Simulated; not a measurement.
# Cs2N3: one candidate structure, part 2 of 2

Where does Cs2N3 go from the start given, A-type sesquioxide type (P-3m1, No. 164)?

DFT PBE, scalar-relativistic, plane waves, PAW. The steps go on from the part before.

## 4. The relaxation

Contents of input.yaml:

```yaml
crystal:
  lattice:
    - [5.2776766771, 0.0, 0.0]
    - [-2.6388383386, 4.5706020753, 0.0]
    - [0.0, 0.0, 6.600526836]
  atoms:
    - { symbol: Cs, position: [0.3333333333, 0.6666666667, 0.2189086077] }
    - { symbol: Cs, position: [0.6666666667, 0.3333333333, 0.7810913923] }
    - { symbol: "N", position: [0.0, 0.0, 0.0], spin: 2.38 }
    - { symbol: "N", position: [0.3333333333, 0.6666666667, 0.7161490063], spin: 2.38 }
    - { symbol: "N", position: [0.6666666667, 0.3333333333, 0.2838509937], spin: 2.38 }
basis:
  ecutwfc: 420
kpoints:
  mp_grid: { grid: [12, 12, 6] }
hamiltonian:
  xc: pbe
scf:
  occupations: { method: gaussian, width: 0.1 }
output:
  forces: true
  stress: true
  eigenvalues: true
  populations: true
magnetization:
  spin_polarized: true
relax:
  adjacent_minimum: "off"
  f_tol: 0.01
  max_steps: 80
  cell: { stress_tol: 0.05 }
```

Run with:

```sh
$ dft run input.yaml --threads 1 --pin off --max-ram 2560MiB --backend cpu --events-out ev --progress --plain --runs-dir out
```

What it wrote:

```text
Warning: RAYON_NUM_THREADS=1 ignored (pool sized by the plan → 1); use --threads N
Engine: dft, x86_64-unknown-linux-gnu
Pseudopotentials: kind: paw
Pseudopotential: Cs, paw, valence charge 9, recommended cutoff 420 eV (normal), Cs.paw
Pseudopotential: N, paw, valence charge 5, recommended cutoff 420 eV (normal), N.paw
Functional definition: PBE
  parameter kappa = 0.804
  parameter beta = 0.06672455060314922
  exchange = pbe_x(kappa = kappa, mu = beta*pi^2/3)
  correlation = pbe_c(beta = beta)
Crystal: 5 atoms, lattice volume = 159.219 Å³
Basis set: ecut = 420 eV, 3089 PW (Γ), exchange–correlation on 72×72×90 points (8 copies of the dense FFT grid, shifted against one another)
Bands: 26, of which v1, the nominal top of the filled ones, is band 17 counted from 1 (16 counted from 0)
Symmetry: 12 space group operations
Space group: P-3m1 (ITA 164), of the structure as read, at distance tolerance 5.4e-5 Å
Magnetic group: BNS 164.85 (UNI 1315), of the structure as read, at distance tolerance 5.4e-5 Å
k-points: 100 of 864
Non-local potential: Cs, projectors of the file, l = 0: 3, l = 1: 2, l = 2: 2, l = 3: 2
Non-local potential: N, projectors of the file, l = 0: 2, l = 1: 2, l = 2: 1
PAW form: soft (Blöchl's): semilocal exchange-correlation on the pseudo side does not see the compensation charge
PAW one-centre angular grid: Cs, 194 points (default); XC on 64 Gauss nodes
PAW one-centre angular grid: N, 110 points (default); XC on 64 Gauss nodes
Initial density: superposition of atomic densities (chi_scale 0.1, normalization cell, long waves kept (reshape's long-wave potential 0.00 eV rms))
Starting moments: Σ|m| = 7.14 μB on 3 of 5 sites
Initial wavefunctions: pseudopotential atomic-orbital guess
Functional: x = pbe(κ = 0.804, μ = 0.2195149727645171), c = pbe(β = 0.06672455060314922)
SCF iter   1: F=—  HF=-12484.108126 eV  |F-HF|=—  |Δ(HF+E_count)|=         —  Δρ=2.11e-2 (↑2.11e-2 ↓1.40e-2)  dr2=2.95e0  dr2_m=5.44e-2  M=7.000 μB ∫|m|=7.023 μB  β_m=0.30  ethr=3.10e-3  ⟨swp⟩=7.5  Hψ=27048  notcnv=0
preconditioner: auto → Kerker (q_TF=auto, 2.099 Å⁻¹)  [metal: Δε(μ)=0.001 eV  Ē_g=10.484 eV  σ=0.100 eV  W_gap=0.01  n_scr=22 (ndim 8)  ℏωp=15.8 eV  f_vac=0.011  D(μ)=4.64/eV (n_scr^D=22)]
spin=Collinear: Kerker preconditioning applied to the charge; magnetization (m = ρ↑ − ρ↓) channel mixes plain (no charge-response kernel on spin).
SCF iter   2: F=—  HF=-12483.586132 eV  |F-HF|=—  |Δ(HF+E_count)|=   5.22e-1  Δρ=1.17e-2 (↑1.17e-2 ↓8.66e-3)  dr2=1.31e0  dr2_m=1.48e-2  M=7.000 μB ∫|m|=7.021 μB  β_m=0.30  ethr=3.10e-3  ⟨swp⟩=2.3  Hψ=8874  notcnv=0  defer=517
SCF iter   3: F=—  HF=-12483.233985 eV  |F-HF|=—  |Δ(HF+E_count)|=   3.52e-1  Δρ=6.19e-3 (↑6.19e-3 ↓3.94e-3)  dr2=3.04e-1  dr2_m=1.08e-2  M=7.000 μB ∫|m|=7.018 μB  β_m=0.30  ethr=3.10e-3  ⟨swp⟩=2.7  Hψ=8128  notcnv=0  defer=517
SCF iter   4: F=—  HF=-12483.162455 eV  |F-HF|=—  |Δ(HF+E_count)|=   7.15e-2  Δρ=4.28e-3 (↑3.26e-3 ↓4.28e-3)  dr2=1.51e-1  dr2_m=7.57e-3  M=7.000 μB ∫|m|=7.019 μB  β_m=0.30  ethr=9.20e-4  ⟨swp⟩=2.6  Hψ=8492  notcnv=0  defer=522
SCF iter   5: F=—  HF=-12483.172075 eV  |F-HF|=—  |Δ(HF+E_count)|=   9.62e-3  Δρ=8.39e-3 (↑3.80e-3 ↓8.39e-3)  dr2=3.85e-1  dr2_m=1.82e-2  M=7.000 μB ∫|m|=7.015 μB  β_m=0.30  ethr=4.58e-4  ⟨swp⟩=2.5  Hψ=9112  notcnv=0  defer=575
SCF iter   6: F=—  HF=-12483.147343 eV  |F-HF|=—  |Δ(HF+E_count)|=   2.47e-2  Δρ=1.91e-3 (↑1.54e-3 ↓1.91e-3)  dr2=2.39e-2  dr2_m=1.58e-3  M=7.000 μB ∫|m|=7.017 μB  β_m=0.30  ethr=4.58e-4  ⟨swp⟩=2.0  Hψ=8652  notcnv=0  defer=575
SCF iter   7: F=—  HF=-12483.161547 eV  |F-HF|=—  |Δ(HF+E_count)|=   1.42e-2  Δρ=2.20e-3 (↑1.09e-3 ↓2.20e-3)  dr2=1.27e-2  dr2_m=2.84e-3  M=7.000 μB ∫|m|=7.016 μB  β_m=0.30  ethr=7.25e-5  ⟨swp⟩=3.0  Hψ=9212  notcnv=0  defer=575
SCF iter   8: F=—  HF=-12483.163418 eV  |F-HF|=—  |Δ(HF+E_count)|=   1.87e-3  Δρ=1.39e-3 (↑8.85e-4 ↓1.39e-3)  dr2=5.00e-3  dr2_m=1.23e-3  M=7.000 μB ∫|m|=7.016 μB  β_m=0.30  ethr=3.86e-5  ⟨swp⟩=1.1  Hψ=4654  notcnv=0  defer=575
SCF iter   9: F=—  HF=-12483.169812 eV  |F-HF|=—  |Δ(HF+E_count)|=   6.39e-3  Δρ=1.93e-3 (↑1.05e-3 ↓1.93e-3)  dr2=2.42e-2  dr2_m=7.36e-4  M=7.000 μB ∫|m|=7.015 μB  β_m=0.30  ethr=1.51e-5  ⟨swp⟩=2.1  Hψ=8640  notcnv=0  defer=575
Mixer restart at iter 9: flushing history
spin-set hold released at iteration 9 (site moments contracting): the magnetisation degrees of freedom join the quasi-Newton model from the next iteration; the mixer history was flushed
SCF iter  10: F=—  HF=-12483.168217 eV  |F-HF|=—  |Δ(HF+E_count)|=   1.59e-3  Δρ=1.13e-3 (↑5.10e-4 ↓1.13e-3)  dr2=1.79e-3  dr2_m=8.64e-4  M=7.000 μB ∫|m|=7.016 μB  β_m=0.28  ethr=1.51e-5  ⟨swp⟩=2.0  Hψ=6966  notcnv=0  defer=575
SCF iter  11: F=—  HF=-12483.168409 eV  |F-HF|=—  |Δ(HF+E_count)|=   1.92e-4  Δρ=7.10e-4 (↑4.44e-4 ↓7.10e-4)  dr2=2.57e-4  dr2_m=4.63e-4  M=7.000 μB ∫|m|=7.016 μB  β_m=0.28  ethr=5.43e-6  ⟨swp⟩=1.0  Hψ=4625  notcnv=0  defer=575
SCF iter  12: F=—  HF=-12483.169021 eV  |F-HF|=—  |Δ(HF+E_count)|=   6.12e-4  Δρ=5.76e-4 (↑2.90e-4 ↓5.76e-4)  dr2=2.04e-4  dr2_m=2.49e-4  M=7.000 μB ∫|m|=7.016 μB  β_m=0.19  ethr=7.78e-7  ⟨swp⟩=2.0  Hψ=7569  notcnv=0  defer=575
SCF iter  13: F=—  HF=-12483.169445 eV  |F-HF|=—  |Δ(HF+E_count)|=   4.24e-4  Δρ=5.07e-4 (↑2.01e-4 ↓5.07e-4)  dr2=2.03e-4  dr2_m=1.63e-4  M=7.000 μB ∫|m|=7.016 μB  β_m=0.22  ethr=6.18e-7  ⟨swp⟩=2.0  Hψ=7670  notcnv=0  defer=575
SCF iter  14: F=—  HF=-12483.169877 eV  |F-HF|=—  |Δ(HF+E_count)|=   4.32e-4  Δρ=3.64e-4 (↑1.91e-4 ↓3.64e-4)  dr2=1.82e-4  dr2_m=8.27e-5  M=7.000 μB ∫|m|=7.017 μB  β_m=0.62  ethr=6.15e-7  ⟨swp⟩=2.0  Hψ=7762  notcnv=0  defer=575
SCF iter  15: F=—  HF=-12483.170348 eV  |F-HF|=—  |Δ(HF+E_count)|=   4.71e-4  Δρ=8.48e-5 (↑4.14e-5 ↓8.48e-5)  dr2=2.05e-5  dr2_m=3.16e-6  M=7.000 μB ∫|m|=7.017 μB  β_m=0.71  ethr=5.52e-7  ⟨swp⟩=2.3  Hψ=8846  notcnv=0  defer=575
SCF iter  16: F=—  HF=-12483.170350 eV  |F-HF|=—  |Δ(HF+E_count)|=   1.85e-6  Δρ=3.39e-5 (↑1.91e-5 ↓3.39e-5)  dr2=1.28e-5  dr2_m=2.93e-7  M=7.000 μB ∫|m|=7.017 μB  β_m=0.85  ethr=6.22e-8  ⟨swp⟩=2.0  Hψ=8438  notcnv=0  defer=566
SCF iter  17: F=—  HF=-12483.170351 eV  |F-HF|=—  |Δ(HF+E_count)|=   7.96e-7  Δρ=2.31e-5 (↑7.21e-6 ↓2.31e-5)  dr2=1.12e-6  dr2_m=2.47e-7  M=7.000 μB ∫|m|=7.017 μB  β_m=0.93  ethr=3.89e-8  ⟨swp⟩=2.0  Hψ=7565  notcnv=0  defer=566
SCF iter  18: F=—  HF=-12483.170353 eV  |F-HF|=—  |Δ(HF+E_count)|=   1.52e-6  Δρ=9.65e-6 (↑4.65e-6 ↓9.65e-6)  dr2=5.56e-7  dr2_m=3.56e-8  M=7.000 μB ∫|m|=7.017 μB  β_m=0.96  ethr=3.40e-9  ⟨swp⟩=2.0  Hψ=7692  notcnv=0  defer=566
iter 19 did not close the SCF: its close was put off until two iterations running show no level that it waits for move by more than its bar (scf_convergence_deferred on its scf_iter line)
SCF iter  19: F=-12483.170353 eV  HF=-12483.170353 eV  |F-HF|=4.04e-8  |Δ(HF+E_count)|=   2.90e-7  Δρ=3.38e-6 (↑2.11e-6 ↓3.38e-6)  dr2=4.01e-8  dr2_m=5.29e-9  M=7.000 μB ∫|m|=7.017 μB  β_m=0.98  ethr=3.03e-10  ⟨swp⟩=10.3  Hψ=27069  notcnv=0
iter 20 did not close the SCF: its close was put off until two iterations running show no level that it waits for move by more than its bar (scf_convergence_deferred on its scf_iter line)
SCF iter  20: F=-12483.170353 eV  HF=-12483.170353 eV  |F-HF|=3.75e-9  |Δ(HF+E_count)|=   6.12e-8  Δρ=1.70e-6 (↑5.22e-7 ↓1.70e-6)  dr2=7.71e-9  dr2_m=1.33e-9  M=7.000 μB ∫|m|=7.017 μB  β_m=0.99  ethr=1.21e-10  ⟨swp⟩=2.6  Hψ=18587  notcnv=0
SCF iter  21: F=-12483.170353 eV  HF=-12483.170353 eV  |F-HF|=8.62e-10  |Δ(HF+E_count)|=   9.69e-9  Δρ=5.52e-7 (↑2.39e-7 ↓5.52e-7)  dr2=5.64e-10  dr2_m=1.30e-10  M=7.000 μB ∫|m|=7.017 μB  ethr=2.34e-11  ⟨swp⟩=1.6  Hψ=15382  notcnv=0
SCF 1 converged in 21 iterations: F = -12483.170353 eV  dr2 = 5.64e-10
relax step   1: F+E_penalty+E_count = -12483.17035294 eV  Δ(F+E_penalty+E_count) = +0.000e0 eV  max|allowed force component| = 1.183e-2 eV/Å  Δτ_max = 0.0000 Å  P = -0.097 GPa  Ω = 159.219 Å³  (21 SCF iters, dr2 threshold 1.00e-7 eV, accepted)
[... from here on, the SCF cycles and remarks between the steps are left out ...]
relax step   2: F+E_penalty+E_count = -12483.17350098 eV  Δ(F+E_penalty+E_count) = -3.148e-3 eV  max|allowed force component| = 1.543e-2 eV/Å  Δτ_max = 0.0195 Å  P = -0.041 GPa  Ω = 158.405 Å³  energy of the carried Pulay correction = +8.741e-4 eV  (11 SCF iters, dr2 threshold 2.56e-7 eV, accepted)
relax step   3: F+E_penalty+E_count = -12483.16249238 eV  Δ(F+E_penalty+E_count) = +1.101e-2 eV  max|allowed force component| = 1.322e-1 eV/Å  Δτ_max = 0.1153 Å  P = +0.259 GPa  Ω = 155.748 Å³  energy of the carried Pulay correction = +3.757e-3 eV  (13 SCF iters, dr2 threshold 1.12e-7 eV, rejected (line search))
relax step   4: F+E_penalty+E_count = -12483.17582686 eV  Δ(F+E_penalty+E_count) = -2.326e-3 eV  max|allowed force component| = 6.542e-3 eV/Å  Δτ_max = 0.0190 Å  P = +0.001 GPa  Ω = 157.784 Å³  energy of the carried Pulay correction = +1.544e-3 eV  (15 SCF iters, accepted)
relax step   5: F+E_penalty+E_count = -12483.17566349 eV  Δ(F+E_penalty+E_count) = +1.634e-4 eV  max|allowed force component| = 1.731e-3 eV/Å  Δτ_max = 0.0049 Å  P = -0.023 GPa  Ω = 158.059 Å³  energy of the carried Pulay correction = +1.247e-3 eV  (9 SCF iters, dr2 threshold 7.33e-9 eV, accepted)
relax step   6: F+E_penalty+E_count = -12483.17486995 eV  Δ(F+E_penalty+E_count) = +7.935e-4 eV  max|allowed force component| = 1.571e-3 eV/Å  Δτ_max = 0.0000 Å  P = -0.032 GPa  Ω = 158.059 Å³  stress off target by 5.69e-2 GPa  SCF on the basis re-selected at this cell (its energy is not comparable with the rows above)  (10 SCF iters)
relax step   7: F+E_penalty+E_count = -12483.17539020 eV  Δ(F+E_penalty+E_count) = -5.203e-4 eV  max|allowed force component| = 8.949e-4 eV/Å  Δτ_max = 0.0018 Å  P = -0.002 GPa  Ω = 157.650 Å³  energy of the carried Pulay correction = +4.430e-4 eV  (8 SCF iters, dr2 threshold 8.08e-9 eV, accepted)
relax step   8: F+E_penalty+E_count = -12483.17497091 eV  Δ(F+E_penalty+E_count) = +4.193e-4 eV  max|allowed force component| = 9.543e-4 eV/Å  Δτ_max = 0.0000 Å  P = -0.005 GPa  Ω = 157.650 Å³  stress off target by 9.08e-3 GPa  SCF on the basis re-selected at this cell (its energy is not comparable with the rows above)  (9 SCF iters)
basis re-selected at this cell: Δ(F+E_penalty+E_count) = +4.193e-4 eV, ΔP = -0.003 GPa vs the last step (what re-selecting the basis moved, of the pressure what is left beyond the Pulay correction that the steps carried, after the strain that the cell walked since its last selection, with what the two solves' SCF thresholds leave and, on support functions, any second-order correction that the steps lacked; it is no measure of the basis error at this ecutwfc). This SCF's stress stands 9.08e-3 GPa from its target on what of the cell is left free (relax.cell.stress_tol is 5.00e-2 GPa) and its largest allowed force component is 9.54e-4 eV/Å (relax.f_tol is 1.00e-2 eV/Å): within both
SCF converged after 9 iterations
Magnetization: 7.0000 μB (20.0000 up, 13.0000 down)
Absolute magnetization: 7.0150 μB (∫|ρ↑−ρ↓|, with the PAW one-centre terms)
Spin contamination: 0.0513 ħ² per cell (⟨S²⟩ above its minimum at these occupations)
Per-site moments (μB) at R_I (Å): [(0.07393645027832213, 1.2726841424912936), (0.07393645027832288, 1.2726841424912936), (2.274291440329121, 1.3959119656450096), (2.1166148971051473, 1.2726841424912936), (2.1166148971051473, 1.2726841424912936)]
Free energy (F): -12483.174971 eV
Harris-Foulkes:  -12483.174971 eV  (|F-HF|=1.82e-12)
Internal energy: -12483.149734 eV  (E = F + TS)
E sigma→0 (E₀):  -12483.162352 eV
Entropy (-TS):   -0.025237 eV (-5.047 meV/atom)
Fermi energy:    3.243180 eV
--- Per-component energies (eV) ---
  E_band       = -165.252752
  E_kinetic    = 650.880652
  E_local      = -1271.037677  (includes V_loc(G=0)·N_el)
  E_nonlocal   = 204.380304
  E_hartree    = 409.216759
  E_xc         = -521.173718
  E_vxc        = -471.139359  (∫ρ·V_xc dr)
  E_paw        = -10512.950548  (= ΣΔE_a)
  E_vpaw       = -96.770510  (= ΣTr[D̂ρ^β])
  E_aug_tail   = 0.000249  (compensation charges beyond the density's cutoff)
  E_ewald      = -1442.465754
  E_smearing   = -0.025237  (= −TS)
  E_closure    = 0.000000  (closes the sum)
  Σ components = -12483.174971   (vs F -12483.174971, Δ=0.00e0)
--- Forces (eV/Å), atoms counted from 1 ---
  atom   1  Cs     0.00000000     0.00000000     0.00002675
  atom   2  Cs    -0.00000000    -0.00000000    -0.00002675
  atom   3  N      0.00000000     0.00000000     0.00000000
  atom   4  N     -0.00000000     0.00000000     0.00095432
  atom   5  N      0.00000000    -0.00000000    -0.00095432
  max |Σ_I F_I| component: 1.16e-18 eV/Å
--- Stress (GPa, compression-positive) ---
       -0.002254       0.000000      -0.000000
        0.000000      -0.002254       0.000000
       -0.000000       0.000000      -0.009075
  P = ⅓ Tr σ = -0.0045 GPa (-0.045 kbar)
--- Band table (eV; the first three rows and the last of 200) ---
  k-point 0 ↑: bands = ["-17.8372", "-17.7002", "-10.6200", "-10.5547", "-10.3863", "-5.0612", "-4.7758", "-4.7758", "-4.5077", "-4.5077", "-4.3608", "0.3349", "0.3349", "0.7115", "0.8527", "0.8527", "1.2584", "1.3178", "1.3826", "1.3826", "6.6632", "8.3238", "8.3238", "9.4526", "9.8425", "10.1427"]
[... 2 lines left out ...]
  k-point 99 ↓: bands = ["-17.6899", "-17.6899", "-7.7274", "-7.7274", "-7.2692", "-4.5888", "-4.5423", "-4.3916", "-4.3916", "-4.2318", "-4.2318", "2.7507", "2.7507", "3.4162", "3.4162", "3.5684", "4.1492", "4.2511", "4.3185", "4.3185", "8.2615", "9.0407", "9.5762", "9.9273", "9.9273", "10.6409"]
--- Relaxed structure (6 steps of the walk, 5 accepted, 2 SCFs on fresh bases) ---
  F+E_penalty+E_count = -12483.17497091 eV   max|allowed force component| = 9.543e-4 eV/Å   (the final SCF, on the basis selected at the relaxed cell)
  cell:  # Å, volume = 157.6495 Å³
    - [5.308184776085754, 2.903450425671649e-11, -6.025469166878914e-18]
    - [-2.654092388068021, 4.597022864057557, 3.0127345834394545e-18]
    - [-7.535753584180483e-18, -4.122507521094147e-29, 6.460557827992165]
  atoms:
    - { symbol: Cs, position: [0.33333333333333326, 0.6666666666666666, 0.22212524680968285] }
    - { symbol: Cs, position: [0.6666666666666665, 0.3333333333333333, 0.7778747531903171] }
    - { symbol: N, position: [5.166594332025971e-35, 1.0885478413727587e-35, 0.0] }
    - { symbol: N, position: [0.33333333333333326, 0.6666666666666666, 0.7227639009093251] }
    - { symbol: N, position: [0.6666666666666665, 0.3333333333333333, 0.27723609909067504] }
--- Löwdin populations: 5 sites ---
  site symbol       q [e]    m [muB]
     0     Cs      8.1622     0.0192
     1     Cs      8.1622     0.0192
     2      N      5.4473     2.4015
     3      N      5.5256     2.2969
     4      N      5.5256     2.2969
  spilling = 0.005369 (of n_electrons = 33.000000)
```

Wall time 8 min (1 thread of Intel Xeon Platinum 8259CL at 2.50GHz (Skylake/Cascade Lake), shared host); peak memory 0.9 GiB.

The steps of the relaxation:

| step | E - E(step 1) (eV/cell) | largest force component (eV/Å) | pressure (GPa) | volume (Å³) |
| --- | --- | --- | --- | --- |
| 1 | 0.0000 | 0.0118 | -0.10 | 159.22 |
| 2 | -0.0031 | 0.0154 | -0.04 | 158.40 |
| 3 | 0.0079 | 0.1322 | 0.26 | 155.75 |
| 4 | -0.0055 | 0.0065 | 0.00 | 157.78 |
| 5 | -0.0053 | 0.0017 | -0.02 | 158.06 |
| 6 | -0.0045 | 0.0016 | -0.03 | 158.06 |
| 7 | -0.0050 | 0.0009 | 0.00 | 157.65 |
| 8 | -0.0046 | 0.0010 | 0.00 | 157.65 |

Step 1 is the start. Steps 6, 8 each repeat the geometry before them on a plane-wave basis chosen anew, so the energy can jump there without any move. Step 3 was tried and not accepted.

|  | before | after | change |
| --- | --- | --- | --- |
| a (Å) | 5.278 | 5.308 | +0.6 % |
| b (Å) | 5.278 | 5.308 | +0.6 % |
| c (Å) | 6.601 | 6.461 | -2.1 % |
| volume (Å³/atom) | 31.84 | 31.53 | -1.0 % |
| shortest distance (Å) | 3.077 | 3.085 | +0.3 % |
| space group (0.01 Å) | P-3m1 | P-3m1 | same |

Forces and stress were held to the start's 12 operations: a distortion of lower symmetry was not tested.

Per atom:

```csv
atom,moment in the atom's sphere (μB),Löwdin electrons
Cs1,0.07,8.16
Cs2,0.07,8.16
N3,2.27,5.45
N4,2.12,5.53
N5,2.12,5.53
```

The Löwdin counts miss 0.18 of the 33 electrons, which the atomic orbitals do not span, so they are no charges.

## 5. Results

This closing draws on all 2 parts. Changes of volume or cell count from the first structure of part 1.

Formation energies count from the elements, computed with the same settings in runs not shown here.

```
                          quantity                                                                       value
                              cell  a = 5.308 Å, b = 5.308 Å, c = 6.461 Å, α = 90.00°, β = 90.00°, γ = 120.00°
                       space group                                                             P-3m1 (No. 164)
                            volume                                                               31.53 Å³/atom
                   gap on the mesh                                                                none (metal)
formation energy from the elements                                                              +2.081 eV/atom
                    largest moment                                                                     2.27 μB
```

The space group stayed P-3m1, and from the first guess the volume went from 21.92 to 31.53 Å³/atom. The formation energy of +2.08 eV/atom is positive, so the elements lie lower than this structure; another structure of the compound can lie lower. 
